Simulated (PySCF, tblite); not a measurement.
**C4H6NPSe: geometry, infrared bands and NMR shifts**

Aim: predict the infrared bands and NMR shifts of C4H6NPSe (`[Se]=[PH2]n1cccc1`).

Programs: tblite 0.8.0 and PySCF 2.14.0, with density-fitted response routines of our own. Each step states its level of theory. These are calculated values for one molecule in the gas phase, unless marked as measured. Atoms are numbered from 0 throughout.

## Step 1: The molecule as given

13 atoms, charge 0, multiplicity 1; geometry from: force field or distance geometry start.

Bonds of the start (Å): Se0–P1 2.28, P1–N2 1.76, N2–C3 1.35, C3–C4 1.38, C4–C5 1.39, C5–C6 1.38, C6–N2 1.35, P1–H7 1.38, P1–H8 1.39, C3–H9 1.09, C4–H10 1.09, C5–H11 1.08, C6–H12 1.09.

## Step 2: Relaxing the molecule with GFN2-xTB

The job: settings as JSON, then the geometry in Å.

```
{"job": {"kind": "relax", "xc": "GFN2-xTB", "basis": "xTB"}, "charge": 0, "multiplicity": 1}
Se     2.902000     0.288600     1.874600
P      2.027400     0.084600    -0.218500
N      0.278100     0.007200    -0.093900
C     -0.501700    -0.936900    -0.661000
C     -1.825400    -0.678700    -0.352800
C     -1.814700     0.493700     0.400600
C     -0.502300     0.906300     0.550200
H      2.507400     1.227200    -0.832400
H      2.559900    -1.109300    -0.695700
H     -0.128600    -1.785200    -1.229700
H     -2.685000    -1.263400    -0.667300
H     -2.684800     0.988700     0.807100
H     -0.136700     1.777800     1.101100
```

Command:

```
$ OMP_NUM_THREADS=1 python probes_run.py task.json out
```

One launch serves the whole session: the jobs run in the order shown.

What it wrote:

```text
step      E/eV     max force
  0    -550.49098    4.423
  1    -550.94053    3.171
  2    -551.15905    1.672
  3    -551.23163    0.902
  4    -551.28238    0.736
  5    -551.37826    0.795
  6    -551.40646    0.532
  7    -551.42275    0.315
  8    -551.42993    0.253
  9    -551.43868    0.314
 10    -551.44460    0.260
 11    -551.44970    0.229
 12    -551.45384    0.159
 13    -551.45661    0.158
 14    -551.45784    0.086
 15    -551.45839    0.059
 16    -551.45875    0.059
 17    -551.45906    0.051
 18    -551.45934    0.054
 19    -551.45971    0.067
 20    -551.46016    0.073
 21    -551.46064    0.071
 22    -551.46109    0.050
 23    -551.46153    0.057
 24    -551.46198    0.066
 25    -551.46237    0.062
 26    -551.46271    0.062
 27    -551.46304    0.047
 28    -551.46339    0.055
 29    -551.46375    0.050
 30    -551.46408    0.046
 31    -551.46446    0.055
 32    -551.46502    0.065
 33    -551.46577    0.082
 34    -551.46644    0.064
 35    -551.46678    0.039
 36    -551.46696    0.037
 37    -551.46719    0.046
 38    -551.46753    0.059
 39    -551.46801    0.064
 40    -551.46854    0.071
 41    -551.46914    0.068
 42    -551.46990    0.078
 43    -551.47096    0.090
 44    -551.47234    0.089
 45    -551.47380    0.104
 46    -551.47520    0.134
 47    -551.47710    0.168
 48    -551.46962    0.395
 49    -551.48082    0.144
 50    -551.48278    0.114
 51    -551.48652    0.084
 52    -551.48707    0.067
 53    -551.48821    0.072
 54    -551.48926    0.080
 55    -551.49031    0.077
 56    -551.49103    0.065
 57    -551.49165    0.063
 58    -551.49240    0.083
 59    -551.49297    0.079
 60    -551.49376    0.082
 61    -551.49464    0.083
 62    -551.49566    0.074
 63    -551.49694    0.108
 64    -551.49865    0.122
 65    -551.50071    0.134
 66    -551.50290    0.158
 67    -551.50488    0.131
 68    -551.50582    0.205
 69    -551.50785    0.164
 70    -551.50934    0.097
 71    -551.51114    0.070
 72    -551.51193    0.089
 73    -551.51283    0.100
 74    -551.51393    0.091
 75    -551.51479    0.062
 76    -551.51520    0.055
 77    -551.51551    0.051
 78    -551.51577    0.047
 79    -551.51612    0.050
 80    -551.51634    0.034
 81    -551.51654    0.032
 82    -551.51669    0.027
 83    -551.51681    0.028
 84    -551.51689    0.017
 85    -551.51694    0.018
 86    -551.51698    0.014
 87    -551.51702    0.016
 88    -551.51706    0.012
 89    -551.51709    0.008
```

Relaxation path: (not every step is listed)

```csv
step,energy from step 0 (eV),largest force (eV/Å)
0,0.0000,4.4229
1,-0.4495,3.1711
2,-0.6681,1.6715
3,-0.7406,0.9024
4,-0.7914,0.7359
5,-0.8873,0.7952
6,-0.9155,0.5320
7,-0.9318,0.3147
8,-0.9389,0.2530
15,-0.9674,0.0595
22,-0.9701,0.0502
29,-0.9728,0.0503
36,-0.9760,0.0374
43,-0.9800,0.0902
50,-0.9918,0.1144
57,-1.0007,0.0633
64,-1.0077,0.1222
71,-1.0202,0.0700
78,-1.0248,0.0474
84,-1.0259,0.0173
85,-1.0260,0.0182
86,-1.0260,0.0142
87,-1.0260,0.0156
88,-1.0261,0.0117
89,-1.0261,0.0079
```

Distances of close pairs at the start and the end, largest changes first:

```csv
bond,before (Å),after (Å),change (Å)
Se0–P1,2.278,2.055,-0.223
P1–N2,1.755,1.687,-0.069
N2–C3,1.349,1.379,+0.029
C5–C6,1.384,1.358,-0.026
C3–C4,1.383,1.358,-0.025
C4–C5,1.394,1.419,+0.025
N2–C6,1.354,1.378,+0.024
C6–H12,1.094,1.073,-0.021
```

The next job starts from the end point, and lists it.

## Step 3: Harmonic vibrations with GFN2-xTB

The job: settings as JSON, then the geometry in Å.

```
{"job": {"kind": "ir", "xc": "GFN2-xTB", "basis": "xTB"}, "charge": 0, "multiplicity": 1}
Se     2.902007     1.257940     1.403038
P      2.017674     0.041035     0.003370
N      0.331197     0.004610    -0.002435
C     -0.453599    -0.745658    -0.851873
C     -1.757390    -0.509618    -0.552976
C     -1.785927     0.419499     0.518830
C     -0.499460     0.716139     0.834993
H      2.288891     0.289527    -1.348180
H      2.318468    -1.326739     0.034335
H     -0.004532    -1.381254    -1.591454
H     -2.610112    -0.944823    -1.036072
H     -2.665017     0.811401     0.989958
H     -0.086587     1.368426     1.580738
```

What it wrote:

```text
mode    cm-1     km/mol
  1      40.7      3.56
  2     108.4      2.63
  3     126.1      1.16
  4     241.7      2.31
  5     456.4     28.95
  6     523.5      1.49
  7     556.7      3.46
  8     559.1     31.43
  9     572.7      0.08
 10     753.5      4.78
 11     764.5      5.20
 12     790.6     30.48
 13     829.2      7.67
 14     829.4      0.02
 15     850.9      0.22
 16     877.3    449.35
 17     918.4    107.81
 18    1053.6     92.97
 19    1073.7    108.23
 20    1075.2     40.09
 21    1083.8     84.53
 22    1179.9     16.52
 23    1219.5    187.69
 24    1317.0     13.00
 25    1388.0     31.42
 26    1457.7     65.97
 27    1571.9      0.77
 28    2180.0    152.08
 29    2214.4    220.21
 30    3143.0      6.89
 31    3148.0      1.65
 32    3166.3     20.04
 33    3178.5     18.08
```

The strongest bands and the atoms that carry them (share of the mass-weighted mode):

```csv
cm⁻¹,km/mol,atoms
877,449.4,"H8 37 %, H7 37 %, C6 11 %"
918,107.8,"C3 25 %, C6 19 %, N2 16 %"
1054,93.0,"H12 26 %, H9 24 %, N2 13 %"
1074,108.2,"H10 28 %, H7 25 %, H8 25 %"
1084,84.5,"H9 17 %, H10 16 %, H11 14 %, H8 14 %"
1220,187.7,"N2 43 %, C5 18 %, C4 15 %"
2180,152.1,"H8 49 %, H7 47 %"
2214,220.2,"H7 50 %, H8 48 %"
```

## Step 4: Shielding tensors: PBE0/pcSseg-1

Settings changed since step 3:

```diff
@@ -1,2 +1,2 @@
-{"job": {"kind": "ir", "xc": "GFN2-xTB", "basis": "xTB"}, "charge": 0, "multiplicity": 1}
+{"job": {"kind": "nmr", "xc": "PBE0", "basis": "pcSseg-1"}, "charge": 0, "multiplicity": 1}
 Se     2.902007     1.257940     1.403038
```

Level: GIAO PBE0/pcSseg-1 NMR shielding, non-relativistic, gas phase.

What it wrote:

```text
coarse grid: 54416 points
cycle   1  E = -2952.6525754877  dE =  4.899e-01  |g| = 7.792e-01  |ddm| = 3.712e+00
cycle   2  E = -2952.5251283207  dE =  1.274e-01  |g| = 8.602e-01  |ddm| = 1.734e+00
cycle   3  E = -2952.6985427129  dE = -1.734e-01  |g| = 3.711e-01  |ddm| = 1.492e+00
cycle   4  E = -2952.7313002194  dE = -3.276e-02  |g| = 7.192e-02  |ddm| = 4.150e-01
cycle   5  E = -2952.7321359817  dE = -8.358e-04  |g| = 2.833e-02  |ddm| = 7.292e-02
cycle   6  E = -2952.7322991084  dE = -1.631e-04  |g| = 5.583e-03  |ddm| = 2.709e-02
cycle   7  E = -2952.7323039246  dE = -4.816e-06  |g| = 1.861e-03  |ddm| = 8.528e-03
final grid: 113056 points
cycle   8  E = -2952.7322942918  dE =  1.310e-06  |g| = 2.927e-03  |ddm| = 7.227e-03
cycle   9  E = -2952.7322904744  dE =  3.817e-06  |g| = 4.808e-03  |ddm| = 1.048e-02
cycle  10  E = -2952.7322967322  dE = -6.258e-06  |g| = 3.755e-04  |ddm| = 6.236e-03
cycle  11  E = -2952.7322967660  dE = -3.380e-08  |g| = 8.741e-05  |ddm| = 3.878e-04
cycle  12  E = -2952.7322967677  dE = -1.786e-09  |g| = 2.200e-05  |ddm| = 1.035e-04
cycle  13  E = -2952.7322967679  dE = -1.146e-10  |g| = 2.916e-06  |ddm| = 2.064e-05
converged SCF energy = -2952.7322967679

GIAO shielding tensors (ppm)
atom      isotropic    diamagn.    paramagn.     s11        s22        s33       span
  0 Se    2346.209    3000.880    -654.671   2166.017   2203.023   2669.587    503.569
  1 P      336.730     963.918    -627.188    166.259    322.239    521.692    355.433
  2 N       94.841     336.462    -241.621     20.135     98.822    165.567    145.432
  3 C       64.457     252.592    -188.135    -12.453     69.328    136.497    148.950
  4 C       64.448     255.237    -190.789    -20.117     55.959    157.501    177.618
  5 C       70.101     255.486    -185.385    -13.890     58.931    165.262    179.152
  6 C       58.992     250.600    -191.608    -31.063     61.893    146.146    177.208
  7 H       23.215      26.960      -3.745     16.185     22.206     31.255     15.070
  8 H       23.220      26.967      -3.747     16.187     22.214     31.259     15.072
  9 H       24.945      31.610      -6.664     21.265     25.755     27.816      6.551
 10 H       24.926      31.352      -6.426     22.307     25.603     26.867      4.560
 11 H       25.158      31.415      -6.257     22.326     25.509     27.638      5.312
 12 H       24.138      31.401      -7.263     18.172     23.927     30.314     12.142
```

Run time: 49 s. Hardware: 1 thread of Arm Neoverse N1, shared host; peak memory 0.76 GiB.

Shifts follow as δ = σ(reference) − σ, with reference shieldings (ppm) from runs at the same level and on the same kind of geometry: 1H TMS 31.72, 13C TMS 186.9, 15N NH3 267.7, 31P H3PO4 318.4, 77Se Me2Se 1758. The references are single molecules in the gas phase, so shifts against H2O, NH3, PH3, H3PO4 or CFCl3 are not on the usual liquid scales and can be off by tens of ppm. Atoms listed in one row are averaged.

```csv
atoms,environment,σ (ppm),δ (ppm)
"C3, C6",aromatic CH next to a ring nitrogen,61.7,125.2
"C4, C5",aromatic CH,67.3,119.7
"H7, H8","hydrogen on a phosphorus bonded to N, Se",23.22,8.50
"H9, H12",hydrogen on an aromatic CH next to a ring nitrogen,24.54,7.18
"H10, H11",hydrogen on an aromatic CH,25.04,6.68
Se0,selenium bonded to P,2346,-588
P1,"phosphorus bonded to N, Se, 2 H",336.7,-18.4
N2,pyrrole-type ring nitrogen,94.8,172.9
```

The run also stored atomic charges by several schemes (e):

```csv
atoms,Mulliken,IAO,Hirshfeld,ESP fit
Se0,-0.43,-0.47,-0.25,-0.19
P1,0.57,0.88,0.33,-0.28
N2,-0.70,-0.34,-0.07,0.37
"C3, C6",0.17,-0.11,-0.03,-0.30
"C4, C5",-0.16,-0.21,-0.09,-0.21
```

Mayer bond orders: Se0–P1 1.61, P1–N2 0.85, N2–C3 1.06, C3–C4 1.57, C4–C5 1.32, C5–C6 1.56, C6–N2 1.07.

Ring of atoms N2, C3, C4, C5, C6: NICS(0) -11.9, NICS(1) -10.3, NICS(1)zz -26.6 ppm (means of both faces).

## Step 5: What came out

| quantity | value |
| --- | --- |
| strongest single infrared mode (GFN2-xTB) | 877 cm⁻¹, 449 km/mol |
| zero-point energy (GFN2-xTB) | 56.1 kcal/mol |
| 13C shifts against TMS (PBE0/pcSseg-1, means over atoms taken as alike) | 125.2, 119.7 ppm |
| 1H shifts against TMS (PBE0/pcSseg-1, means over atoms taken as alike) | 8.50, 7.18, 6.68 ppm |
| 77Se shifts against Me2Se (PBE0/pcSseg-1) | -588 ppm |
| 31P shifts against H3PO4 (PBE0/pcSseg-1) | -18.4 ppm |
| 15N shifts against NH3 (PBE0/pcSseg-1) | 172.9 ppm |

**Reading.** Over 89 steps the energy fell by 1.026 eV; of the close pairs, Se0–P1 changed most, 2.278 to 2.055 Å. No mode is imaginary among the 33: a minimum at this level. The strongest single mode, at 877 cm⁻¹, moves mainly H8 and H7. GFN2-xTB is a fitted tight-binding method: band positions and strengths are rough. Its intensities can rank the bands wrongly. At PBE0/pcSseg-1: Shielding is most anisotropic at Se0 (span 504 ppm, paramagnetic term -655 ppm). NICS(1)zz of -27 ppm above the planar ring from N2 marks a diatropic (aromatic) ring current. Spin-orbit coupling is left out, which matters for shieldings and couplings at and beside the heavy atoms.
